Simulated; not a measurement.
# CeO2 (cotunnite type): the structure under pressure, part 4 of 4

Aim: for CeO2 (cotunnite type), follow the structure under pressure.

DFT PBE, scalar-relativistic, plane waves, PAW. The steps go on from the part before.

### Step 5. Cell and atoms relaxed at 60 GPa

It takes the final geometry of step 4.

The input, input.yaml:

```yaml
crystal:
  lattice:
    - [5.6687024997, 0.0, 0.0]
    - [0.0, 3.46481383, 0.0]
    - [0.0, 0.0, 6.6026231908]
  atoms:
    - { symbol: Ce, position: [0.2516347256, 0.25, 0.1095592571] }
    - { symbol: Ce, position: [0.7516347256, 0.25, 0.3904407429] }
    - { symbol: Ce, position: [0.7483652744, 0.75, 0.8904407429] }
    - { symbol: Ce, position: [0.2483652744, 0.75, 0.6095592571] }
    - { symbol: O, position: [0.3579791111, 0.25, 0.4301527112] }
    - { symbol: O, position: [0.8579791111, 0.25, 0.0698472888] }
    - { symbol: O, position: [0.6420208889, 0.75, 0.5698472888] }
    - { symbol: O, position: [0.1420208889, 0.75, 0.9301527112] }
    - { symbol: O, position: [0.0265467131, 0.75, 0.3297252562] }
    - { symbol: O, position: [0.5265467131, 0.75, 0.1702747438] }
    - { symbol: O, position: [0.9734532869, 0.25, 0.6702747438] }
    - { symbol: O, position: [0.4734532869, 0.25, 0.8297252562] }
scf:
  occupations: { method: fixed }
output:
  forces: true
  stress: true
  eigenvalues: true
  write_density: true
  write_potential: true
  elf: true
  volumetric_format: npy
hamiltonian:
  xc: pbe
basis:
  ecutwfc: 560
kpoints:
  mp_grid: { grid: [5, 8, 4] }
relax:
  f_tol: 0.005
  max_steps: 60
  cell: { stress_tol: 0.03, p_target: 60 }
```

Launch:

```bash
$ dft run input.yaml --threads 8 --pin off --max-ram 24576MiB --backend cpu --events-out ev --progress --plain --runs-dir out
```

Log:

```text
Warning: RAYON_NUM_THREADS=8 ignored (pool sized by the plan → 8); use --threads N
Engine: dft, x86_64-unknown-linux-gnu
Pseudopotentials: kind: paw
Pseudopotential: Ce, paw, valence charge 12, recommended cutoff 420 eV (normal), Ce.paw
Pseudopotential: O, paw, valence charge 6, recommended cutoff 420 eV (normal), O.paw
Functional definition: PBE
  parameter kappa = 0.804
  parameter beta = 0.06672455060314922
  exchange = pbe_x(kappa = kappa, mu = beta*pi^2/3)
  correlation = pbe_c(beta = beta)
Crystal: 12 atoms, lattice volume = 129.682 Å³
Basis set: ecut = 560 eV, 3917 PW (Γ), exchange–correlation on 90×54×108 points (8 copies of the dense FFT grid, shifted against one another)
Bands: 60, of which v1, the nominal top of the filled ones, is band 48 counted from 1 (47 counted from 0)
Symmetry: 8 space group operations
Space group: Pnma (ITA 62), of the structure as read, at distance tolerance 5.1e-5 Å
k-points: 45 of 160
Non-local potential: Ce, projectors of the file, l = 0: 3, l = 1: 2, l = 2: 2, l = 3: 3
Non-local potential: O, projectors of the file, l = 0: 2, l = 1: 2, l = 2: 1
PAW form: soft (Blöchl's): semilocal exchange-correlation on the pseudo side does not see the compensation charge
PAW one-centre angular grid: Ce, 590 points (default); XC on 64 Gauss nodes
PAW one-centre angular grid: O, 110 points (default); XC on 64 Gauss nodes
Initial density: superposition of atomic densities (neutral atoms: chi_scale 0, normalization atom), corrected by the library's trained network
Initial wavefunctions: pseudopotential atomic-orbital guess
Functional: x = pbe(κ = 0.804, μ = 0.2195149727645171), c = pbe(β = 0.06672455060314922)
SCF iter   1: F=—  HF=-30859.141194 eV  |F-HF|=—  |Δ(HF+E_count)|=         —  Δρ=7.24e-3  dr2=2.82e-2  ethr=1.77e-3  ⟨swp⟩=3.0  Hψ=9936  notcnv=0  defer=189
preconditioner: auto → Resta (q_TF=auto, 2.595 Å⁻¹)  ε∞=9.4  [insulator: Δε(μ)=1.537 eV  Ē_g=10.525 eV  n_scr=38 (ndim 8)  ℏωp=30.6 eV  f_vac=0.005  ε∞_Penn≈9.4]
SCF iter   2: F=—  HF=-30859.145276 eV  |F-HF|=—  |Δ(HF+E_count)|=   4.08e-3  Δρ=4.00e-3  dr2=7.01e-3  ethr=2.94e-5  ⟨swp⟩=3.1  Hψ=5016  notcnv=0  defer=450
SCF iter   3: F=—  HF=-30859.150206 eV  |F-HF|=—  |Δ(HF+E_count)|=   4.93e-3  Δρ=2.12e-3  dr2=4.87e-3  ethr=7.30e-6  ⟨swp⟩=3.3  Hψ=4774  notcnv=0  defer=450
SCF iter   4: F=—  HF=-30859.150485 eV  |F-HF|=—  |Δ(HF+E_count)|=   2.78e-4  Δρ=1.15e-3  dr2=1.77e-3  ethr=5.07e-6  ⟨swp⟩=3.2  Hψ=4213  notcnv=0  defer=450
SCF iter   5: F=—  HF=-30859.150296 eV  |F-HF|=—  |Δ(HF+E_count)|=   1.89e-4  Δρ=3.26e-4  dr2=1.16e-4  ethr=1.84e-6  ⟨swp⟩=2.1  Hψ=3254  notcnv=0  defer=450
SCF iter   6: F=—  HF=-30859.150351 eV  |F-HF|=—  |Δ(HF+E_count)|=   5.51e-5  Δρ=2.34e-4  dr2=7.63e-5  ethr=1.21e-7  ⟨swp⟩=2.0  Hψ=4608  notcnv=0  defer=450
SCF iter   7: F=—  HF=-30859.150558 eV  |F-HF|=—  |Δ(HF+E_count)|=   2.07e-4  Δρ=1.15e-4  dr2=1.79e-5  ethr=7.95e-8  ⟨swp⟩=2.0  Hψ=3193  notcnv=0  defer=415
SCF iter   8: F=-30859.150556 eV  HF=-30859.150556 eV  |F-HF|=1.72e-8  |Δ(HF+E_count)|=   1.94e-6  Δρ=8.80e-6  dr2=7.43e-8  ethr=1.04e-10  ⟨swp⟩=19.4  Hψ=26635  notcnv=0
SCF 1 converged in 8 iterations: F = -30859.150556 eV  dr2 = 7.43e-8
relax step   1: F+E_penalty+E_count = -30859.15055574 eV  Δ(F+E_penalty+E_count) = +0.000e0 eV  max|allowed force component| = 5.542e-4 eV/Å  Δτ_max = 0.0000 Å  P = +40.003 GPa  Ω = 129.682 Å³  (8 SCF iters, dr2 threshold 1.00e-7 eV, accepted)
[... from here on, the SCF cycles and remarks between the steps are left out ...]
relax step   2: F+E_penalty+E_count = -30853.35223273 eV  Δ(F+E_penalty+E_count) = +5.798e0 eV  max|allowed force component| = 2.638e-1 eV/Å  Δτ_max = 0.0606 Å  P = +90.903 GPa  Ω = 114.961 Å³  energy of the carried Pulay correction = +3.583e-3 eV  (8 SCF iters, dr2 threshold 1.20e-6 eV, rejected (line search))
relax step   3: F+E_penalty+E_count = -30857.24421008 eV  Δ(F+E_penalty+E_count) = +1.906e0 eV  max|allowed force component| = 5.742e-2 eV/Å  Δτ_max = 0.0220 Å  P = +58.187 GPa  Ω = 123.414 Å³  energy of the carried Pulay correction = +1.442e-3 eV  (12 SCF iters, accepted)
relax step   4: F+E_penalty+E_count = -30857.01822979 eV  Δ(F+E_penalty+E_count) = +2.260e-1 eV  max|allowed force component| = 1.932e-1 eV/Å  Δτ_max = 0.0238 Å  P = +59.668 GPa  Ω = 122.820 Å³  energy of the carried Pulay correction = +1.583e-3 eV  (6 SCF iters, dr2 threshold 1.20e-6 eV, rejected (line search))
relax step   5: F+E_penalty+E_count = -30857.05709145 eV  Δ(F+E_penalty+E_count) = +1.871e-1 eV  max|allowed force component| = 1.929e-2 eV/Å  Δτ_max = 0.0040 Å  P = +59.880 GPa  Ω = 122.901 Å³  energy of the carried Pulay correction = +1.563e-3 eV  (11 SCF iters, accepted)
relax step   6: F+E_penalty+E_count = -30857.03858882 eV  Δ(F+E_penalty+E_count) = +1.850e-2 eV  max|allowed force component| = 1.427e-3 eV/Å  Δτ_max = 0.0017 Å  P = +60.002 GPa  Ω = 122.851 Å³  energy of the carried Pulay correction = +1.575e-3 eV  (6 SCF iters, dr2 threshold 1.37e-7 eV, accepted)
relax step   7: F+E_penalty+E_count = -30857.03691056 eV  Δ(F+E_penalty+E_count) = +1.678e-3 eV  max|allowed force component| = 1.356e-3 eV/Å  Δτ_max = 0.0000 Å  P = +60.006 GPa  Ω = 122.851 Å³  stress off target by 2.20e-2 GPa  SCF on the basis re-selected at this cell (its energy is not comparable with the rows above)  (6 SCF iters)
basis re-selected at this cell: Δ(F+E_penalty+E_count) = +1.678e-3 eV, ΔP = +0.004 GPa vs the last step (what re-selecting the basis moved, of the pressure what is left beyond the Pulay correction that the steps carried, after the strain that the cell walked since its last selection, with what the two solves' SCF thresholds leave and, on support functions, any second-order correction that the steps lacked; it is no measure of the basis error at this ecutwfc). This SCF's stress stands 2.20e-2 GPa from its target on what of the cell is left free (relax.cell.stress_tol is 3.00e-2 GPa) and its largest allowed force component is 1.36e-3 eV/Å (relax.f_tol is 5.00e-3 eV/Å): within both
SCF converged after 6 iterations
Free energy (F): -30857.036911 eV
Harris-Foulkes:  -30857.036911 eV  (|F-HF|=2.91e-11)
Internal energy: -30857.036911 eV  (E = F + TS)
E sigma→0 (E₀):  -30857.036911 eV
Fermi energy:    16.538839 eV
--- Per-component energies (eV) ---
  E_band       = 555.907461
  E_kinetic    = 3034.585952
  E_local      = -2532.833673  (includes V_loc(G=0)·N_el)
  E_nonlocal   = 117.283787
  E_hartree    = 936.307683
  E_xc         = -1544.048501
  E_vxc        = -1823.569501  (∫ρ·V_xc dr)
  E_paw        = -23142.547191  (= ΣΔE_a)
  E_vpaw       = -112.179516  (= ΣTr[D̂ρ^β])
  E_aug_tail   = 0.004958  (compensation charges beyond the density's cutoff)
  E_ewald      = -7725.789926
  E_smearing   = -0.000000  (= −TS)
  E_closure    = 0.000000  (closes the sum)
  Σ components = -30857.036911   (vs F -30857.036911, Δ=0.00e0)
--- Forces (eV/Å), atoms counted from 1 ---
  atom   1  Ce    -0.00059471    -0.00000000     0.00100327
  atom   2  Ce    -0.00059471    -0.00000000    -0.00100327
  atom   3  Ce     0.00059471    -0.00000000    -0.00100327
  atom   4  Ce     0.00059471    -0.00000000     0.00100327
  atom   5  O     -0.00055547     0.00000000    -0.00120151
  atom   6  O     -0.00055547     0.00000000     0.00120151
  atom   7  O      0.00055547     0.00000000     0.00120151
  atom   8  O      0.00055547     0.00000000    -0.00120151
  atom   9  O     -0.00135575     0.00000000    -0.00048404
  atom  10  O     -0.00135575    -0.00000000     0.00048404
  atom  11  O      0.00135575     0.00000000     0.00048404
  atom  12  O      0.00135575    -0.00000000    -0.00048404
  max |Σ_I F_I| component: 4.02e-17 eV/Å
--- Stress (GPa, compression-positive) ---
       59.985668       0.000000       0.000000
        0.000000      60.009012       0.000000
        0.000000       0.000000      60.021962
  P = ⅓ Tr σ = 60.0055 GPa (600.055 kbar)
--- Band table (eV; the first three rows and the last of 45) ---
  k-point 0: bands = ["-16.6330", "-16.0716", "-16.0210", "-15.9908", "-4.4515", "-3.8434", "-2.9671", "-2.2606", "-1.7319", "-0.8554", "-0.7859", "-0.4389", "0.7675", "0.8635", "1.5081", "1.5833", "1.6370", "1.7010", "1.8742", "2.1695", "3.1314", "3.7024", "4.5546", "4.9194", "11.6426", "11.8413", "11.8413", "12.0166", "12.3848", "12.5412", "12.5986", "12.6461", "13.1635", "13.1834", "13.2423", "13.3096", "13.4963", "13.6795", "14.4396", "14.5362", "14.5563", "14.7304", "15.0031", "15.1129", "15.6574", "16.2545", "16.4044", "16.5388", "18.1358", "18.2691", "18.4138", "18.4141", "18.4248", "18.5724", "18.6415", "18.6677", "18.7033", "18.7441", "18.7521", "18.7618"]
[... 3 lines left out ...]
--- Relaxed structure (6 steps of the walk, 4 accepted, 1 SCFs on fresh bases) ---
  F+E_penalty+E_count = -30857.03691056 eV   max|allowed force component| = 1.356e-3 eV/Å   (the final SCF, on the basis selected at the relaxed cell)
  cell:  # Å, volume = 122.8515 Å³
    - [5.5346384948721905, 0.0, 0.0]
    - [0.0, 3.411872223341595, 0.0]
    - [0.0, 0.0, 6.5057644035595485]
  atoms:
    - { symbol: Ce, position: [0.25242212298456584, 0.24999999999999997, 0.11154426646086726] }
    - { symbol: Ce, position: [0.7524221229845658, 0.24999999999999997, 0.3884557335391327] }
    - { symbol: Ce, position: [0.7475778770154341, 0.7499999999999999, 0.8884557335391327] }
    - { symbol: Ce, position: [0.24757787701543404, 0.7499999999999999, 0.6115442664608672] }
    - { symbol: O, position: [0.35611239385992094, 0.24999999999999997, 0.4318724926727707] }
    - { symbol: O, position: [0.8561123938599207, 0.24999999999999997, 0.06812750732722928] }
    - { symbol: O, position: [0.6438876061400789, 0.7499999999999999, 0.5681275073272293] }
    - { symbol: O, position: [0.14388760614007906, 0.7499999999999999, 0.9318724926727705] }
    - { symbol: O, position: [0.028184116969685608, 0.7499999999999999, 0.32577075355162005] }
    - { symbol: O, position: [0.5281841169696855, 0.7499999999999999, 0.17422924644837987] }
    - { symbol: O, position: [0.9718158830303142, 0.24999999999999997, 0.6742292464483799] }
    - { symbol: O, position: [0.4718158830303144, 0.24999999999999997, 0.82577075355162] }
```

Run time: 23 s. Hardware: 8 threads of Intel Xeon 6975P-C (Granite Rapids), shared host; peak memory 1.2 GiB.

Relaxation path:

```
step  E - E(step 1) (eV/cell)  largest force component (eV/Å)  pressure (GPa)  volume (Å³)
   1                   0.0000                          0.0006           40.00       129.68
   2                   5.7983                          0.2638           90.90       114.96
   3                   1.9063                          0.0574           58.19       123.41
   4                   2.1323                          0.1932           59.67       122.82
   5                   2.0935                          0.0193           59.88       122.90
   6                   2.1120                          0.0014           60.00       122.85
   7                   2.1136                          0.0014           60.01       122.85
```

Step 1 is the start. Step 7 repeats the geometry before it on a plane-wave basis chosen anew for that cell, so its energy need not be comparable with the rows above. Steps 2, 4 were tried and not accepted.

«Before» is this run's own start.

|  | before | after | change |
| --- | --- | --- | --- |
| a (Å) | 5.669 | 5.535 | -2.4 % |
| b (Å) | 3.465 | 3.412 | -1.5 % |
| c (Å) | 6.603 | 6.506 | -1.5 % |
| volume (Å³/atom) | 10.81 | 10.24 | -5.3 % |
| shortest distance (Å) | 2.189 | 2.153 | -1.6 % |
| space group (0.01 Å) | Pnma | Pnma | same |

Forces and stress were held to the start's 8 operations: a distortion of lower symmetry was not tested.

Density in a lattice plane of the grid's cell (edges 5.53 and 6.51 Å, at 0.250 of the third edge), which holds Ce and O.

Values in e/Å³, 12 rows by 10 columns:
```
 0.13  0.11  0.24  0.42  1.29  1.93  0.49  0.19  0.33  0.33
 0.27  0.13  0.09  0.42  4.08  6.79  1.19  0.17  0.14  0.24
 2.80  0.58  0.12  0.27  1.66  2.84  0.59  0.12  0.27  1.65
 6.98  1.23  0.17  0.13  0.22  0.24  0.12  0.09  0.43  4.24
 1.93  0.49  0.19  0.33  0.33  0.13  0.11  0.23  0.41  1.30
 0.26  0.14  0.40  2.57  2.97  0.50  0.56  1.88  1.88  0.72
 0.16  0.09  0.58  5.14  5.93  0.87  1.50  0.44  0.08  1.58
 0.15  0.10  0.31  1.23  1.31  0.39  1.22  1.92  1.75  1.35
 0.14  0.31  1.06  1.20  0.44  0.14  0.32  1.06  1.19  0.44
 0.40  1.20  1.73  1.56  1.33  0.15  0.10  0.33  1.33  1.43
 0.87  1.50  0.34 -0.03  1.58  0.16  0.09  0.58  5.13  5.92
 0.50  0.55  1.90  1.91  0.69  0.24  0.13  0.40  2.49  2.89
```
Columns run along the first of these edges and rows up along the second, over one cell in 10 and 12 even steps from the bottom left corner. Atoms in the plane (fractional): Ce at (0.25, 0.11), Ce at (0.75, 0.39), O at (0.36, 0.43), O at (0.86, 0.07), O at (0.97, 0.67), O at (0.47, 0.83).

ELF in the same plane.

Values, 12 rows by 10 columns:
```
0.09 0.04 0.17 0.21 0.70 0.80 0.53 0.08 0.31 0.36
0.36 0.14 0.04 0.53 0.74 0.46 0.79 0.12 0.06 0.24
0.81 0.71 0.09 0.37 0.82 0.81 0.70 0.09 0.36 0.82
0.41 0.79 0.12 0.05 0.20 0.35 0.11 0.04 0.54 0.73
0.81 0.53 0.08 0.32 0.37 0.09 0.04 0.17 0.20 0.69
0.23 0.09 0.44 0.79 0.79 0.47 0.43 0.89 0.83 0.40
0.08 0.05 0.65 0.66 0.58 0.55 0.76 0.49 0.43 0.84
0.07 0.03 0.21 0.70 0.78 0.26 0.76 0.74 0.70 0.84
0.05 0.28 0.69 0.62 0.22 0.05 0.27 0.68 0.60 0.22
0.26 0.75 0.71 0.67 0.82 0.07 0.04 0.23 0.66 0.74
0.55 0.76 0.48 0.42 0.84 0.08 0.05 0.66 0.67 0.59
0.48 0.44 0.90 0.86 0.39 0.19 0.08 0.45 0.80 0.81
```
Columns run along the first of these edges and rows up along the second, over one cell in 10 and 12 even steps from the bottom left corner. Atoms in the plane (fractional): Ce at (0.25, 0.11), Ce at (0.75, 0.39), O at (0.36, 0.43), O at (0.86, 0.07), O at (0.97, 0.67), O at (0.47, 0.83).

Both are smooth fields of the valence electrons: close to the nuclei they are not physical.

The highest ELF values outside the cores: 0.83 in the shell around O, 0.6 Å from O.

### Step 6. Summary of results

This closing draws on all 4 parts.

| step | volume (Å³/atom) | pressure (GPa) | energy above the lowest (meV/atom) | gap on the mesh (eV) | time |
| --- | --- | --- | --- | --- | --- |
| 2 | 11.59 | 20.0 | 0.0 | 1.49 | 37 s |
| 3 | 11.16 | 30.0 | 66.0 | 1.51 | 27 s |
| 4 | 10.81 | 40.0 | 142.7 | 1.53 | 22 s |
| 5 | 10.24 | 60.0 | 318.9 | 1.57 | 23 s |

What this shows: From 20 to 60 GPa the volume falls by 11.6 %, and the gap on the mesh goes from 1.49 eV to 1.57 eV. The space group stays Pnma, which the runs' symmetry holds. Spin-orbit coupling is left out, which matters for the bands of Ce.

These are semilocal Kohn-Sham gaps, which aren't the measured quantity. Such gaps usually fall short of the measured ones. No run allows spin polarisation, though the cell holds Ce.
